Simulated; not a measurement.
# Sn on 1T-SnS2 monolayer: molecular dynamics

Aim: see how the atoms of the slab or sheet move when hot. The start is relaxed first. Runs: 50 steps of 6 fs at constant energy, with velocities drawn for 600 K; 80 steps of 2 fs at constant energy, with velocities drawn for 600 K. The slab cell is 2×2, 1 layer thick, and the adsorbate is set down on it by hand.

Program: an electronic-structure code. Level of theory: DFT PBEsol, plane waves, PAW, scalar-relativistic, no spin polarisation. These are calculated values, not measurements.

### Step 1. Starting point

The cell holds 13 atoms (S8Sn5): a = 7.400 Å, b = 7.400 Å, c = 13.900 Å, α = 90.00°, β = 90.00°, γ = 120.00°.

As a file:

```xyz
13
Lattice="7.4000 0.0000 0.0000 -3.7000 6.4086 0.0000 0.0000 0.0000 13.9000" Properties=species:S:1:pos:R:3 pbc="T T T"
Sn    0.0000    0.0000    2.4500
S     1.8500    1.0681    3.9000
S     0.0000    2.1362    1.0000
Sn   -1.8500    3.2043    2.4500
S     0.0000    4.2724    3.9000
S    -1.8500    5.3405    1.0000
Sn    3.7000    0.0000    2.4500
S     5.5500    1.0681    3.9000
S     3.7000    2.1362    1.0000
Sn    1.8500    3.2043    2.4500
S     3.7000    4.2724    3.9000
S     1.8500    5.3405    1.0000
Sn   -2.8786    5.9680    5.6000
```

### Step 2. Preparing the start

The input, input.yaml:

```yaml
crystal:
  lattice:
    - [7.4, 0.0, 0.0]
    - [-3.7, 6.408588, 0.0]
    - [0.0, 0.0, 13.9]
  atoms:
    - { symbol: Sn, position: [0.0, 0.0, 0.176259] }
    - { symbol: S, position: [0.3333333, 0.1666667, 0.2805755] }
    - { symbol: S, position: [0.1666667, 0.3333333, 0.0719424] }
    - { symbol: Sn, position: [0.0, 0.5, 0.176259] }
    - { symbol: S, position: [0.3333333, 0.6666667, 0.2805755] }
    - { symbol: S, position: [0.1666667, 0.8333333, 0.0719424] }
    - { symbol: Sn, position: [0.5, 0.0, 0.176259] }
    - { symbol: S, position: [0.8333333, 0.1666667, 0.2805755] }
    - { symbol: S, position: [0.6666667, 0.3333333, 0.0719424] }
    - { symbol: Sn, position: [0.5, 0.5, 0.176259] }
    - { symbol: S, position: [0.8333333, 0.6666667, 0.2805755] }
    - { symbol: S, position: [0.6666667, 0.8333333, 0.0719424] }
    - { symbol: Sn, position: [0.0766296, 0.9312487, 0.4028777] }
basis:
  ecutwfc: 420.0
kpoints:
  mp_grid: { grid: [2, 2, 1] }
hamiltonian:
  xc: pbesol
scf:
  occupations: { method: fermi_dirac, width: 0.05 }
  lower_state_search: "off"
relax:
  f_tol: 0.08
  max_steps: 25
  adjacent_minimum: "off"
output:
  write_density: true
  write_potential: true
  elf: true
  volumetric_format: npy
```

On the command line:

```bash
> dft run input.yaml --threads 1 --pin off --max-ram 3072MiB --backend cpu --events-out ev --progress --plain --runs-dir out
```

The log of the run (excerpt; [...] marks lines left out):

```text
Warning: RAYON_NUM_THREADS=1 ignored (pool sized by the plan → 1); use --threads N
[...]
Pseudopotentials: kind: paw
Pseudopotential: Sn, paw, valence charge 14, recommended cutoff 420 eV (normal), Sn.paw
Pseudopotential: S, paw, valence charge 6, recommended cutoff 420 eV (normal), S.paw
Functional definition: PBEsol
[...]
Crystal: 13 atoms, lattice volume = 659.187 Å³
Basis set: ecut = 420 eV, 12935 PW (Γ), exchange–correlation on 100×100×192 points (8 copies of the dense FFT grid, shifted against one another)
Bands: 72, of which v1, the nominal top of the filled ones, is band 59 counted from 1 (58 counted from 0)
Symmetry: 1 space group operations
Space group: P1 (ITA 1), of the structure as read, at distance tolerance 8.7e-5 Å
[...]
relax step   5: F+E_penalty+E_count = -36832.11515848 eV  Δ(F+E_penalty+E_count) = -7.387e-2 eV  max|allowed force component| = 3.032e-1 eV/Å  Δτ_max = 0.1960 Å  (6 SCF iters, dr2 threshold 1.44e-5 eV, accepted)
[...]
relax step   7: F+E_penalty+E_count = -36832.22529416 eV  Δ(F+E_penalty+E_count) = -4.271e-2 eV  max|allowed force component| = 1.616e-1 eV/Å  Δτ_max = 0.1951 Å  (6 SCF iters, dr2 threshold 1.40e-5 eV, accepted)
[...]
relax step   8: F+E_penalty+E_count = -36832.24461113 eV  Δ(F+E_penalty+E_count) = -1.932e-2 eV  max|allowed force component| = 5.591e-2 eV/Å  Δτ_max = 0.0925 Å  (6 SCF iters, dr2 threshold 1.02e-5 eV, accepted)
[...]
relax step   9: F+E_penalty+E_count = -36832.24461409 eV  Δ(F+E_penalty+E_count) = -2.959e-6 eV  max|allowed force component| = 5.697e-2 eV/Å  Δτ_max = 0.0000 Å  (5 SCF iters, accepted)
NSCF: frozen V_eff on 4 k-points
```

### Step 3. More of the same log: start relaxed

Output, continued:

```text
the band table was solved once a step of the walk had ended and its energy, with any forces and stress, was formed, with the checks that follow a solve (1653 applications of the Hamiltonian). They found nothing against the state; the energy, forces and stress were not computed again (output.eigenvalues in the input reference)
WARN: The output density's exchange-correlation potential varies sharply where the density is thin. Do not read a vacuum level from v_tot or v_xc, or from such a field of the output density. On a cell that repeats whose density bears no net charge and no dipole along the vacuum's axis use v_es (v_loc + v_h of the components); under efield.dipole_correction with no amplitude use v_es + v_field, which holds any external_charges[].barrier, or the levels of the report's work_function block, which leave it out; under a non-zero efield.amplitude the vacuum is tilted and has no level; on a cell that repeats and bears such a dipole with no correction it is tilted too, and efield.dipole_correction with no amplitude gives each side of its ramp a level where efield: is served; in a cell that repeats whose density bears a net charge (total_charge, or a fill off its count) it is curved and has none; of a slab under crystal.periodic whose density bears no net charge use v_es, which has a level on each side, short of where the two are joined; of another it falls or rises all the way out and has none; of a slab beside external_charges read slab_vacuum_level instead, which it has where they leave it neutral. The grid or the basis barely resolves most such structure, and the values can differ between equally converged runs; as a rule a tighter scf.convergence.dr2_threshold does not remove it. Where the density itself ripples (under the LDA too) a higher basis.ecutwfc lessens it. The files hold the spikes' plane waves up to the density's cutoff. Files: v_tot_of_output_density and the like, and their columns of v_z.tsv (output.write_potential); v_xc_of_output_density and the like, and their columns of v_comp_z.tsv (output.write_potential_components). Measured: with its Gaussian average of σ = 0.25 Å subtracted twice, the exchange-correlation potential is over 0.1 eV at 4228 of the grid points where the equally averaged density (valence and model cores) is under 1e-3 e/Å³, and 0.910 eV at the most among them, at an averaged density of 1.6e-6 e/Å³. The input density's (outcome.potential() and, of a run that writes arrays, v_tot and v_xc) is over 0.1 eV, so measured, at 4175 points of its own thin density, 0.935 eV at the most. See output.write_potential in the manual, Limitations
[...]
SCF converged after 5 iterations
Free energy (F): -36832.244614 eV
Harris-Foulkes:  -36832.244614 eV  (|F-HF|=2.79e-9)
Internal energy: -36832.184997 eV  (E = F + TS)
E sigma→0 (E₀):  -36832.214806 eV
Entropy (-TS):   -0.059617 eV (-4.586 meV/atom)
Fermi energy:    1.582013 eV
--- Per-component energies (eV) ---
  E_band       = -1378.210975
  E_kinetic    = 1787.110368
  E_local      = -31177.380880  (includes V_loc(G=0)·N_el)
  E_nonlocal   = 82.316142
  E_hartree    = 15468.004746
  E_xc         = -2660.042655
  E_vxc        = -1177.197025  (∫ρ·V_xc dr)
  E_paw        = -25009.428206  (= ΣΔE_a)
  E_vpaw       = -1829.065011  (= ΣTr[D̂ρ^β])
  E_aug_tail   = 0.000011  (compensation charges beyond the density's cutoff)
  E_ewald      = 4675.315685
  E_core_change = 1.919793  (= ΣΔE_core)
  E_smearing   = -0.059617  (= −TS)
  E_closure    = -0.000000  (closes the sum)
  Σ components = -36832.244614   (vs F -36832.244614, Δ=0.00e0)
--- Forces (eV/Å), atoms counted from 1 ---
  atom   1  Sn    -0.00623348     0.00415546    -0.02478129
  atom   2  S     -0.02143316    -0.01210772     0.04106013
  atom   3  S      0.00142742     0.02098356     0.01075829
  atom   4  Sn     0.01664091     0.00654448    -0.02165544
  atom   5  S     -0.00926458     0.00366057    -0.00999779
  atom   6  S      0.02225924    -0.01372567     0.00856388
  atom   7  Sn     0.00325353    -0.01577732    -0.02069601
  atom   8  S      0.01531950    -0.01104574     0.04238658
  atom   9  S      0.00358270    -0.00014924    -0.01352513
  atom  10  Sn    -0.00808722     0.00446333    -0.00729511
  atom  11  S     -0.00211435     0.02477053     0.04110637
  atom  12  S     -0.01625184    -0.01217027     0.01104788
  atom  13  Sn     0.00090028     0.00039856    -0.05697506
  max |Σ_I F_I| component: 2.70e-6 eV/Å
--- Band table (eV) ---
  k-point 0: bands = ["-20.8843", "-20.8821", "-20.8810", "-20.8111", "-20.8111", "-20.8002", "-20.7905", "-20.7847", "-20.7836", "-20.7818", "-20.7810", "-20.7807", "-20.7525", "-20.7520", "-20.7515", "-20.7369", "-20.7368", "-20.7245", "-20.7224", "-20.7167", "-20.7154", "-20.7134", "-20.6887", "-20.6884", "-20.6493", "-13.6888", "-12.2883", "-11.9279", "-11.9276", "-11.8603", "-11.4624", "-11.4603", "-11.4148", "-7.1976", "-7.0496", "-7.0449", "-6.7332", "-5.1135", "-4.5917", "-4.5907", "-3.6759", "-3.1092", "-3.1085", "-2.4798", "-2.4746", "-2.4432", "-2.4154", "-1.3208", "-1.3179", "-1.2330", "-0.8828", "-0.8772", "-0.8554", "-0.8548", "-0.7374", "-0.6928", "-0.5099", "-0.5088", "0.7335", "0.7380", "0.7698", "1.7255", "3.0211", "3.1292", "3.1349", "3.5111", "4.2515", "4.5799", "4.5875", "4.9092", "4.9168", "5.3272"]
  k-point 1: bands = ["-20.8602", "-20.8565", "-20.8524", "-20.8334", "-20.8122", "-20.8049", "-20.7946", "-20.7865", "-20.7855", "-20.7783", "-20.7679", "-20.7628", "-20.7598", "-20.7540", "-20.7525", "-20.7454", "-20.7386", "-20.7363", "-20.7360", "-20.7317", "-20.7284", "-20.7180", "-20.6887", "-20.6884", "-20.6497", "-13.1330", "-12.9852", "-12.1061", "-12.0177", "-11.8162", "-11.6271", "-11.3783", "-11.2881", "-7.0161", "-6.8181", "-6.4618", "-5.8707", "-5.4942", "-4.1539", "-4.0313", "-3.7605", "-3.6194", "-3.3173", "-3.0326", "-2.8973", "-2.6948", "-2.3048", "-2.1227", "-1.8737", "-1.8453", "-1.6447", "-1.4550", "-1.3816", "-1.0206", "-1.0129", "-0.7191", "-0.6303", "-0.4575", "1.6257", "1.7659", "1.9489", "1.9730", "3.0000", "3.1163", "3.8161", "4.3378", "4.6378", "5.1273", "5.2555", "5.3520", "5.6453", "5.6801"]
  k-point 2: bands = ["-20.8604", "-20.8563", "-20.8526", "-20.8332", "-20.8125", "-20.8046", "-20.7943", "-20.7863", "-20.7858", "-20.7784", "-20.7679", "-20.7628", "-20.7599", "-20.7539", "-20.7526", "-20.7455", "-20.7384", "-20.7362", "-20.7360", "-20.7317", "-20.7282", "-20.7183", "-20.6887", "-20.6884", "-20.6497", "-13.1329", "-12.9854", "-12.1056", "-12.0180", "-11.8164", "-11.6273", "-11.3783", "-11.2877", "-7.0167", "-6.8188", "-6.4616", "-5.8702", "-5.4936", "-4.1541", "-4.0313", "-3.7603", "-3.6198", "-3.3165", "-3.0332", "-2.8972", "-2.6943", "-2.3049", "-2.1231", "-1.8730", "-1.8461", "-1.6443", "-1.4548", "-1.3814", "-1.0207", "-1.0126", "-0.7191", "-0.6306", "-0.4577", "1.6251", "1.7660", "1.9484", "1.9734", "3.0006", "3.1160", "3.8156", "4.3377", "4.6377", "5.1276", "5.2551", "5.3521", "5.6459", "5.6799"]
  k-point 3: bands = ["-20.8598", "-20.8572", "-20.8510", "-20.8346", "-20.8101", "-20.8071", "-20.7965", "-20.7884", "-20.7831", "-20.7770", "-20.7668", "-20.7615", "-20.7602", "-20.7537", "-20.7530", "-20.7452", "-20.7404", "-20.7365", "-20.7362", "-20.7318", "-20.7303", "-20.7158", "-20.6887", "-20.6884", "-20.6497", "-13.1338", "-12.9840", "-12.1063", "-12.0180", "-11.8155", "-11.6255", "-11.3798", "-11.2896", "-7.0133", "-6.8144", "-6.4617", "-5.8716", "-5.4991", "-4.1544", "-4.0303", "-3.7603", "-3.6202", "-3.3161", "-3.0358", "-2.8984", "-2.6944", "-2.3093", "-2.1189", "-1.8747", "-1.8419", "-1.6431", "-1.4547", "-1.3835", "-1.0263", "-1.0108", "-0.7188", "-0.6330", "-0.4554", "1.6294", "1.7683", "1.9529", "1.9738", "3.0034", "3.1118", "3.8161", "4.3380", "4.6418", "5.1346", "5.2474", "5.3512", "5.6442", "5.6749"]
--- Relaxed structure (9 steps of the walk, 9 accepted, 0 SCFs on fresh bases) ---
  F+E_penalty+E_count = -36832.24461409 eV   max|allowed force component| = 5.697e-2 eV/Å
  atoms:
    - { symbol: Sn, position: [0.005919360773839567, -0.00533245841239387, 0.15529236590919412] }
    - { symbol: S, position: [0.3247420816841132, 0.1543988366222459, 0.2852410142006327] }
    - { symbol: S, position: [0.17901024046191072, 0.34191099384759277, 0.06571638619432034] }
    - { symbol: Sn, position: [0.01712708591237394, 0.5004395507160314, 0.17855541886379364] }
    - { symbol: S, position: [0.33967954351833013, 0.6610138923551209, 0.29047664657360367] }
    - { symbol: S, position: [0.17955191041618634, 0.8210948882819076, 0.06595876710625434] }
    - { symbol: Sn, position: [0.5001246090761761, -0.016539184779566785, 0.17858366663420747] }
    - { symbol: S, position: [0.8468169252972659, 0.1538904788290537, 0.2853654778702774] }
    - { symbol: S, position: [0.6724966849417244, 0.3279841353861553, 0.0813883866927938] }
    - { symbol: Sn, position: [0.5000551537716553, 0.5005609028187551, 0.17775887755521996] }
    - { symbol: S, position: [0.8462691231107732, 0.6758535797789436, 0.285226236351147] }
    - { symbol: S, position: [0.6586574127523074, 0.8216218152633185, 0.06572412944146501] }
    - { symbol: Sn, position: [0.00617946828334387, 0.994351269292836, 0.4026979266070898] }
```

Wall time 1.9 min (1 thread of Arm Neoverse V1, shared host); peak memory 0.77 GiB.

Relaxation path:

```
step  energy from step 1 (eV/cell)  largest force component (eV/Å)
   1                        0.0000                          1.7523
   2                       -0.3633                          0.6462
   3                       -0.4716                          0.2850
   4                       -0.5450                          0.2720
   5                       -0.6189                          0.3032
   6                       -0.6863                          0.1895
   7                       -0.7290                          0.1616
   8                       -0.7483                          0.0559
   9                       -0.7483                          0.0570
```

Step 1 is the start. Step 9 solves the same geometry again.

The atom that moved most is Sn13, by 0.86 Å.

### Step 4. Run 1

50 steps of 6 fs at constant energy, with velocities drawn for 600 K, from the relaxed start.

The input, input.yaml:

```yaml
crystal:
  lattice:
    - [7.4, 0.0, 0.0]
    - [-3.7, 6.408588, 0.0]
    - [0.0, 0.0, 13.9]
  atoms:
    - { symbol: Sn, position: [0.00591936, -0.00533246, 0.15529237] }
    - { symbol: S, position: [0.32474208, 0.15439884, 0.28524101] }
    - { symbol: S, position: [0.17901024, 0.34191099, 0.06571639] }
    - { symbol: Sn, position: [0.01712709, 0.50043955, 0.17855542] }
    - { symbol: S, position: [0.33967954, 0.66101389, 0.29047665] }
    - { symbol: S, position: [0.17955191, 0.82109489, 0.06595877] }
    - { symbol: Sn, position: [0.50012461, -0.01653918, 0.17858367] }
    - { symbol: S, position: [0.84681693, 0.15389048, 0.28536548] }
    - { symbol: S, position: [0.67249668, 0.32798414, 0.08138839] }
    - { symbol: Sn, position: [0.50005515, 0.5005609, 0.17775888] }
    - { symbol: S, position: [0.84626912, 0.67585358, 0.28522624] }
    - { symbol: S, position: [0.65865741, 0.82162182, 0.06572413] }
    - { symbol: Sn, position: [0.00617947, 0.99435127, 0.40269793] }
basis:
  ecutwfc: 420.0
kpoints:
  mp_grid: { grid: [2, 2, 1] }
hamiltonian:
  xc: pbesol
scf:
  occupations: { method: fermi_dirac, width: 0.05 }
  lower_state_search: "off"
md:
  timestep: 6
  n_steps: 50
  ensemble: nve
  temperature: 600.0
  initial_velocities: maxwell_boltzmann
  seed: 322730
```

On the command line:

```bash
> dft run input.yaml --threads 1 --pin off --max-ram 3072MiB --backend cpu --events-out ev --progress --plain --runs-dir out
```

The log of the run (excerpt; [...] marks lines left out):

```text
Warning: md: disabling space-group detection — thermal motion breaks the input geometry's symmetry, so no spatial operation reduces the k-mesh or symmetrises the density; time reversal is kept, so that k and −k are solved as one point where they differ and the mesh holds both, and exact [...]
Warning: RAYON_NUM_THREADS=1 ignored (pool sized by the plan → 1); use --threads N
[...]
[... 3 set-up lines as earlier in the session ...]
[...]
md step    10: t =    60.00 fs  T =   283.8 K  F+E_penalty+E_count = -36831.74995291 eV  E_kin = 0.440212 eV  conserved = -36831.30974096 eV  (9 SCF iters)
[...]
md step    15: t =    90.00 fs  T =   328.7 K  F+E_penalty+E_count = -36831.81872047 eV  E_kin = 0.509832 eV  conserved = -36831.30888862 eV  (5 SCF iters)
[...]
md step    18: t =   108.00 fs  T =   283.1 K  F+E_penalty+E_count = -36831.74787105 eV  E_kin = 0.439121 eV  conserved = -36831.30875055 eV  (5 SCF iters)
[...]
md step    19: t =   114.00 fs  T =   267.4 K  F+E_penalty+E_count = -36831.72391447 eV  E_kin = 0.414788 eV  conserved = -36831.30912669 eV  (5 SCF iters)
```

(Part 1 of 3 ends here.)
